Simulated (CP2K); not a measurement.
# PM6 run of C2H5BCl2N (SMILES [CH2]N(C)B(Cl)Cl)

What is the energy change on altering one bond length of C2H5BCl2N at PM6? 

The results are computed with CP2K 2026.2.

1 further run of the same task is left out (set aside as unsound or not needed).

## (1) Starting point

The species is C2H5BCl2N (11 atoms), meant as a doublet with charge 0. As SMILES, `[CH2]N(C)B(Cl)Cl`. The shape comes from a force field and isn't a relaxed structure. This is one conformer, not always the lowest.

Bond lengths: C1–N2 1.459 Å, N2–C3 1.437 Å, N2–B4 1.523 Å, B4–Cl5 1.853 Å, B4–Cl6 1.878 Å, C1–H7 1.060 Å, C1–H8 1.133 Å, C3–H9 1.165 Å, C3–H10 1.125 Å, C3–H11 1.120 Å. Some angles: C1–N2–C3 107.4°, C1–N2–B4 113.8°, C3–N2–B4 107.4°, N2–B4–Cl5 119.8°, N2–B4–Cl6 121.2°, Cl5–B4–Cl6 118.3°, N2–C1–H7 113.1°, N2–C1–H8 106.0°, N2–C3–H9 114.2°, N2–C3–H10 112.9°.

## (2) The energy at PM6

The input, job.inp:

```
&GLOBAL
 PROJECT_NAME job
 RUN_TYPE ENERGY
 PRINT_LEVEL MEDIUM
&END GLOBAL

&FORCE_EVAL
 METHOD QUICKSTEP
 &DFT
  MULTIPLICITY 2
  UKS T
  &QS
   METHOD PM6
   EPS_DEFAULT 1.0E-10
   &SE
    &COULOMB
     CUTOFF [angstrom] 50
     RC_RANGE [angstrom] 0
    &END COULOMB
    &EXCHANGE
     CUTOFF [angstrom] 50
     RC_RANGE [angstrom] 0
    &END EXCHANGE
   &END SE
  &END QS
  &POISSON
   PERIODIC NONE
   POISSON_SOLVER ANALYTIC
  &END POISSON
  &SCF
   SCF_GUESS ATOMIC
   EPS_SCF 1.0E-07
   MAX_SCF 30
   &OT
    MINIMIZER DIIS
    PRECONDITIONER FULL_SINGLE_INVERSE
   &END OT
   &OUTER_SCF
    EPS_SCF 1.0E-07
    MAX_SCF 10
   &END OUTER_SCF
  &END SCF
  &PRINT
   &MOMENTS
    PERIODIC F
    REFERENCE COM
    MAX_MOMENT 1
   &END MOMENTS
   &MO_CUBES
    NLUMO 1
    NHOMO -1
    WRITE_CUBE F
   &END MO_CUBES
   &HIRSHFELD OFF
   &END HIRSHFELD
  &END PRINT
 &END DFT
 &SUBSYS
  &CELL
   ABC 15.9 16.2 15.6
   PERIODIC NONE
  &END CELL
  &COORD
   C      6.918900     6.974650     8.232100
   N      7.894700     7.891150     7.652400
   C      9.081800     7.823350     8.459700
   B      7.438900     9.344450     7.635200
   Cl     7.227400    10.224050     6.018200
   Cl     6.827000    10.191750     9.195100
   H      7.268800     5.975950     8.288300
   H      6.005800     7.028450     7.564000
   H      8.913000     8.088650     9.581800
   H      9.894200     8.514050     8.101500
   H      9.530000     6.796650     8.447300
  &END COORD
 &END SUBSYS
&END FORCE_EVAL
```

Launch:

```bash
$ OMP_NUM_THREADS=1 cp2k.psmp -i job.inp > job.out 2>&1
```

The log of the run:

```text
CP2K| version string:                                       CP2K version 2026.2
[...]
 GLOBAL| Method name                                                        CP2K
[...]
 GLOBAL| Run type                                                         ENERGY
[...]
                             - Atoms:                                         11
[...]
                             - Spherical basis functions:                     39
[...]
 Number of electrons:                                                         18
[...]
     1 OT DIIS     0.80E-01    0.0     0.11665494       -32.4958673618 -3.25E+01
[...]
    11 OT DIIS     0.80E-01    0.0     0.00000010       -38.8702453594 -1.80E-11
  *** SCF run converged in    11 steps ***
  Core-core repulsion energy [eV]:                           2666.33348048331709
  Core Hamiltonian energy [eV]:                             -1673.59744918428282
  Two-electron integral energy [eV]:                        -4100.89839674681571
  Electronic energy [eV]:                                   -3724.04664755769090
  Total energy [eV]:                                        -1057.71316707437381
  Atomic reference energy [eV]:                              1056.36149720750655
  Heat of formation [kcal/mol]:                               -31.17025008744219
[...]
 SE_DIPOLE| Moment [Debye]         -1.78864507       1.82946684      -0.50569404
 SE_DIPOLE| Derivative [a.u.]       0.00000000       0.00000000       0.00000000
 *** WARNING in qs_scf_post_se.F:140 :: Printing of MO cube files not ***
 *** implemented for Semi-Empirical method.                           ***
 ENERGY| Total FORCE_EVAL ( QS ) energy [hartree]            -38.870245359444624
[...]
```

Wall time 3.6 s (1 thread of Intel Xeon Platinum 8259CL at 2.50GHz (Skylake/Cascade Lake), shared host); peak memory 0.19 GiB.

## (3) The distorted shape at the same level

The input, run.inp:

```
&GLOBAL
   PROJECT_NAME run
   RUN_TYPE ENERGY
   PRINT_LEVEL MEDIUM
&END GLOBAL

&FORCE_EVAL
   METHOD QS
   &DFT
      MULTIPLICITY 2
      LSD T
      &QS
         METHOD PM6
         EPS_DEFAULT 1.0E-10
         &SE
            &COULOMB
               CUTOFF [angstrom] 50
               RC_RANGE [angstrom] 0
            &END COULOMB
            &EXCHANGE
               CUTOFF [angstrom] 50
               RC_RANGE [angstrom] 0
            &END EXCHANGE
         &END SE
      &END QS
      &POISSON
         PERIODIC NONE
         POISSON_SOLVER ANALYTIC
      &END POISSON
      &SCF
         SCF_GUESS ATOMIC
         EPS_SCF 1.0E-07
         MAX_SCF 30
         &OT
            MINIMIZER DIIS
            PRECONDITIONER FULL_SINGLE_INVERSE
         &END OT
         &OUTER_SCF
            EPS_SCF 1.0E-07
            MAX_SCF 10
         &END OUTER_SCF
      &END SCF
      &PRINT
         &MOMENTS
            PERIODIC F
            REFERENCE COM
            MAX_MOMENT 1
         &END MOMENTS
         &MO_CUBES
            NLUMO 1
            NHOMO -1
            WRITE_CUBE F
         &END MO_CUBES
         &HIRSHFELD OFF
         &END HIRSHFELD
      &END PRINT
   &END DFT
   &SUBSYS
      &CELL
         ABC 15.9 16.4 15.6
         PERIODIC NONE
      &END CELL
      &COORD
         C      6.918900     7.006069     8.232100
         N      7.894700     7.922569     7.652400
         C      9.081800     7.854769     8.459700
         B      7.438900     9.375869     7.635200
         Cl     7.227400    10.255470     6.018200
         Cl     6.704619    10.392630     9.507081
         H      7.268800     6.007369     8.288300
         H      6.005800     7.059870     7.564000
         H      8.913000     8.120070     9.581800
         H      9.894200     8.545470     8.101500
         H      9.530000     6.828069     8.447300
      &END COORD
   &END SUBSYS
&END FORCE_EVAL
```

Launch:

```bash
$ OMP_NUM_THREADS=1 cp2k.psmp -i run.inp > run.out 2>&1
```

The log of the run:

```text
CP2K| version string:                                       CP2K version 2026.2
[...]
 GLOBAL| Method name                                                        CP2K
[...]
 GLOBAL| Run type                                                         ENERGY
[...]
                             - Atoms:                                         11
[...]
                             - Spherical basis functions:                     39
[...]
 Number of electrons:                                                         18
[...]
     1 OT DIIS     0.80E-01    0.0     0.11648338       -32.5199687223 -3.25E+01
[...]
    11 OT DIIS     0.80E-01    0.0     0.00000010       -38.8225838323 -1.86E-11
  *** SCF run converged in    11 steps ***
  Core-core repulsion energy [eV]:                           2596.97848205055607
  Core Hamiltonian energy [eV]:                             -1677.16866201474500
  Two-electron integral energy [eV]:                        -3952.45210199952498
  Electronic energy [eV]:                                   -3653.39471301450749
  Total energy [eV]:                                        -1056.41623096395142
  Atomic reference energy [eV]:                              1056.36149720750655
  Heat of formation [kcal/mol]:                                -1.26219050852264
[...]
 SE_DIPOLE| Moment [Debye]         -2.65137991       3.35249970       1.64741677
 SE_DIPOLE| Derivative [a.u.]       0.00000000       0.00000000       0.00000000
 *** WARNING in qs_scf_post_se.F:140 :: Printing of MO cube files not ***
 *** implemented for Semi-Empirical method.                           ***
 ENERGY| Total FORCE_EVAL ( QS ) energy [hartree]            -38.822583832296317
[...]
```

Wall time 2.7 s (1 thread of Intel Xeon Platinum 8259CL at 2.50GHz (Skylake/Cascade Lake), shared host); peak memory 0.19 GiB.

## (4) Summary of results

At PM6:

```
                                                          quantity           value
                                         first shape: total energy    -38.87025 Eh
                                        first shape: dipole moment          2.61 D
                                    first shape: heat of formation  -31.2 kcal/mol
                                     distorted shape: total energy    -38.82258 Eh
                                    distorted shape: dipole moment          4.58 D
                                distorted shape: heat of formation   -1.3 kcal/mol
energy change with the B4–Cl6 bond stretched from 1.878 to 2.253 Å        1.297 eV
```

**Reading.** With the B4–Cl6 bond stretched from 1.878 to 2.253 Å the energy rises by 1.30 eV (125 kJ/mol). The first shape isn't relaxed at this level, so the change isn't measured from a minimum.
